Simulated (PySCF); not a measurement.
# MnN4H8: ligand-field states, part 2 of 2

PySCF 2.14.0. Atoms count from 0. Earlier steps stand in the parts before.

### 5 Ligand-field states: state-averaged CASSCF (avg hs)

What the job is given:

```
{"job": {"kind": "lf", "basis": {"metal": "x2c-TZVPall", "ligand": "x2c-SVPall"}, "nevpt": true, "avg": "hs"}, "charge": 0, "metal": "Mn", "open_shell": "d3"}
Mn     0.000000     0.000000     0.000000
N      1.042225     1.095432     1.046882
H      0.502813     1.694844     1.662955
H      1.701969     0.577372     1.617605
N     -1.042225    -1.095432     1.046882
H     -0.502813    -1.694844     1.662955
H     -1.701969    -0.577372     1.617605
N     -1.225381     1.279187    -0.566384
H     -2.191592     1.038003    -0.745792
H     -1.170053     2.253657    -0.304530
N      1.225381    -1.279187    -0.566384
H      2.191592    -1.038003    -0.745792
H      1.170053    -2.253657    -0.304530
```

With the program's defaults for keys left out, this is: state-averaged CASSCF of the metal d shell, SC-NEVPT2 on the averaged canonical orbitals, state-interaction spin-orbit coupling.

What it wrote:

```text
basis functions 144, electrons 61, active (3e, 5o)
stage 1: DIIS on the effective Fock matrix, level shift 0.30
cycle   1  E = -1374.9154411328  dE = -1.375e+03  max|g| = 2.193e+00
cycle   2  E = -1378.1929681173  dE = -3.278e+00  max|g| = 7.641e-01
cycle   3  E = -1378.7145961622  dE = -5.216e-01  max|g| = 1.007e+00
cycle   4  E = -1376.9745291886  dE =  1.740e+00  max|g| = 1.433e+00
cycle   5  E = -1374.5040436464  dE =  2.470e+00  max|g| = 2.163e+00
cycle   6  E = -1373.1561541212  dE =  1.348e+00  max|g| = 2.525e+00
cycle   7  E = -1372.4545366507  dE =  7.016e-01  max|g| = 2.475e+00
cycle   8  E = -1372.0747387574  dE =  3.798e-01  max|g| = 2.491e+00
cycle   9  E = -1371.9812757127  dE =  9.346e-02  max|g| = 2.480e+00
cycle  10  E = -1372.3790109733  dE = -3.977e-01  max|g| = 2.459e+00
cycle  11  E = -1372.5268628630  dE = -1.479e-01  max|g| = 2.404e+00
cycle  12  E = -1374.0489359317  dE = -1.522e+00  max|g| = 2.917e+00
cycle  13  E = -1377.2651094008  dE = -3.216e+00  max|g| = 1.497e+00
cycle  14  E = -1378.9894464489  dE = -1.724e+00  max|g| = 3.680e-01
cycle  15  E = -1379.1064980346  dE = -1.171e-01  max|g| = 4.542e-01
stage 2: quasi-Newton rotations from the point of smallest gradient
cycle  17  E = -1379.1749475805  dE = -1.855e-01  max|g| = 2.481e-01
cycle  18  E = -1379.3138025630  dE = -1.389e-01  max|g| = 1.655e-01
cycle  20  E = -1379.3191623223  dE = -5.360e-03  max|g| = 2.417e-01
cycle  21  E = -1379.3909510638  dE = -7.179e-02  max|g| = 8.283e-02
cycle  22  E = -1379.4281281559  dE = -3.718e-02  max|g| = 8.075e-02
cycle  23  E = -1379.4297459466  dE = -1.618e-03  max|g| = 1.488e-01
cycle  26  E = -1379.4581097800  dE = -2.836e-02  max|g| = 5.944e-02
cycle  27  E = -1379.4669322303  dE = -8.822e-03  max|g| = 2.598e-02
cycle  28  E = -1379.4681675348  dE = -1.235e-03  max|g| = 1.165e-02
cycle  29  E = -1379.4685528973  dE = -3.854e-04  max|g| = 4.645e-03
cycle  30  E = -1379.4686212534  dE = -6.836e-05  max|g| = 1.993e-03
cycle  31  E = -1379.4686392789  dE = -1.803e-05  max|g| = 1.471e-03
cycle  32  E = -1379.4686431166  dE = -3.838e-06  max|g| = 7.944e-04
cycle  33  E = -1379.4686442984  dE = -1.182e-06  max|g| = 2.498e-04
cycle  34  E = -1379.4686445206  dE = -2.221e-07  max|g| = 1.533e-04
cycle  35  E = -1379.4686445869  dE = -6.631e-08  max|g| = 6.336e-05
cycle  36  E = -1379.4686445997  dE = -1.279e-08  max|g| = 2.239e-05
cycle  37  E = -1379.4686446021  dE = -2.435e-09  max|g| = 1.136e-05
cycle  38  E = -1379.4686446027  dE = -5.932e-10  max|g| = 5.842e-06
converged average energy = -1379.4686446027

 mult deg   label        CASSCF/cm-1   NEVPT2/cm-1
   4   1   4B                  0.0           0.0
   2   1   2A              15838.3        8678.2
   2   1   2B              19281.6       13996.9
   2   1   2A              17813.7       16407.1
   2   1   2B              18743.8       17249.0
   2   1   2B              20988.6       18640.0
   4   1   4A              12353.8       21195.2
   4   1   4B              13046.8       21569.5
   4   1   4A              17227.8       26108.4
   2   1   2A              25522.1       28958.3
   2   1   2B              28886.6       31245.8
   2   1   2A              28533.8       31607.7
   2   1   2B              27455.8       33243.6
   2   1   2B              30795.8       34356.1
   2   1   2A              29811.1       35735.0
   4   1   4B              26086.9       36045.4
   4   1   4A              28408.7       37066.5
   2   1   2A              35940.9       38495.4
   4   1   4B              29568.5       38567.5
   2   1   2A              34359.1       39410.3
   2   1   2B              37921.1       41122.1
   2   1   2A              36568.8       44088.1
   2   1   2A              39333.2       46353.4
   2   1   2B              39986.6       47242.7
   4   1   4B              39706.5       47895.5
   2   1   2B              42101.7       48176.6
   2   1   2A              41254.2       48572.9
   2   1   2A              46175.6       51500.7
   2   1   2B              44065.2       52141.9
   2   1   2A              51350.9       53175.8
   2   1   2A              52101.0       53221.5
   4   1   4B              43169.1       54162.7
   2   1   2B              48164.9       55188.4
   2   1   2B              51250.3       55893.2
   4   1   4A              43767.7       57093.1
   2   1   2B              53443.8       57679.0
   2   1   2B              51142.1       59547.2
   2   1   2B              60242.8       63630.7
   2   1   2B              54896.5       63974.8
   2   1   2B              61078.6       65495.4
   2   1   2A              58554.9       67236.7
   2   1   2A              57230.0       67507.7
   2   1   2A              61732.3       67772.7
   2   1   2A              64844.8       69062.6
   2   1   2B              63576.8       69393.3
   2   1   2A              76601.1       75371.9
   2   1   2A              80228.8       78014.4
   2   1   2A              83621.4       81992.4
   2   1   2B              83911.2       84044.1
   2   1   2B              86548.0       87850.3

spin-orbit levels / cm-1
      0.00  x2  4B 1.00
      3.23  x2  4B 1.00
   8671.70  x2  2A 1.00
  14001.43  x2  2B 1.00
  16395.36  x2  2A 0.99
  17236.29  x2  2B 0.99
  18638.17  x2  2B 0.99
  21089.11  x2  4A 0.79 4B 0.21
  21193.82  x2  4A 0.95 4B 0.05
  21598.40  x2  4B 0.95 4A 0.05
  21726.02  x2  4B 0.79 4A 0.21
  26115.59  x2  4A 1.00
  26120.18  x2  4A 1.00
  28963.02  x2  2A 1.00
  31245.06  x2  2B 0.97
  31613.52  x2  2A 0.97
  33256.56  x2  2B 1.00
  34335.88  x2  2B 0.98
  35712.03  x2  2A 0.92 4B 0.07
  36044.65  x2  4B 0.93 2A 0.03
  36062.48  x2  4B 0.95 2A 0.04
  37100.48  x2  4A 0.96
  37118.77  x2  4A 0.98
  38425.09  x2  2A 0.59 4B 0.39
  38582.91  x2  4B 0.99
  38706.82  x2  4B 0.61 2A 0.39
  39429.63  x2  2A 0.98
  41138.01  x2  2B 0.99
  44095.13  x2  2A 1.00
  46331.51  x2  2A 0.98
```

It took 13 s on 1 thread of Intel Xeon Platinum 8259CL at 2.50GHz, shared host; peak memory 0.46 GiB.

Warnings kept with the result: strongly covalent, metal-shell active space is small for this complex.

From this job:

| quantity | value |
| --- | --- |
| spin-orbit constant ζ | 309 cm⁻¹ |

Powder susceptibility:

| T (K) | χT (cm³ K/mol) | μ(eff) |
| --- | --- | --- |
| 2 | 1.623 | 3.60 |
| 20 | 1.837 | 3.83 |
| 100 | 1.843 | 3.84 |
| 300 | 1.850 | 3.85 |

### 6 Ligand field across the series

From the NEVPT2 states (cm⁻¹; the spread is that of the fitted one-electron ligand-field levels):

```
step            setting  ground state  next state  orbital spread  Racah B    ζ  μ(eff), 300 K
   3           as given            4B  2A at 7694           33026      940  300           3.85
   4  basis x2c-TZVPall            4B  2A at 8153           32139      928  300           3.85
   5             avg hs            4B  2A at 8678           32583      941  309           3.85
```

### 7 Outcome

What follows sums up all 2 parts.

```
                                                                 quantity                 value
                                                              point group                    C2
                                     rotational constants (main isotopes)  4.03, 3.11, 2.67 GHz
                    spin-orbit constant ζ (step 3, state-averaged CASSCF)              300 cm⁻¹
ground multiplicity, μ(eff) at 300 K (step 3, 4 donors at 1.84 to 1.86 Å)            4, 3.85 μB
ground multiplicity, μ(eff) at 300 K (step 4, 4 donors at 1.84 to 1.86 Å)            4, 3.85 μB
ground multiplicity, μ(eff) at 300 K (step 5, 4 donors at 1.84 to 1.86 Å)            4, 3.85 μB
```

In words: The optimisation took 20 steps and gained 1.515 eV; among the close pairs (by a distance rule), Mn0–N7 changed most, from 1.754 to 1.860 Å. No frequency check was run at this level, so the end point may be a saddle. In step 3, χT goes from 1.63 at 2 K to 1.85 cm³ K/mol at 300 K, as higher levels fill or mix in. The bonding is strongly covalent, and an active space of the metal's shell alone is small for it, so these values are rough.
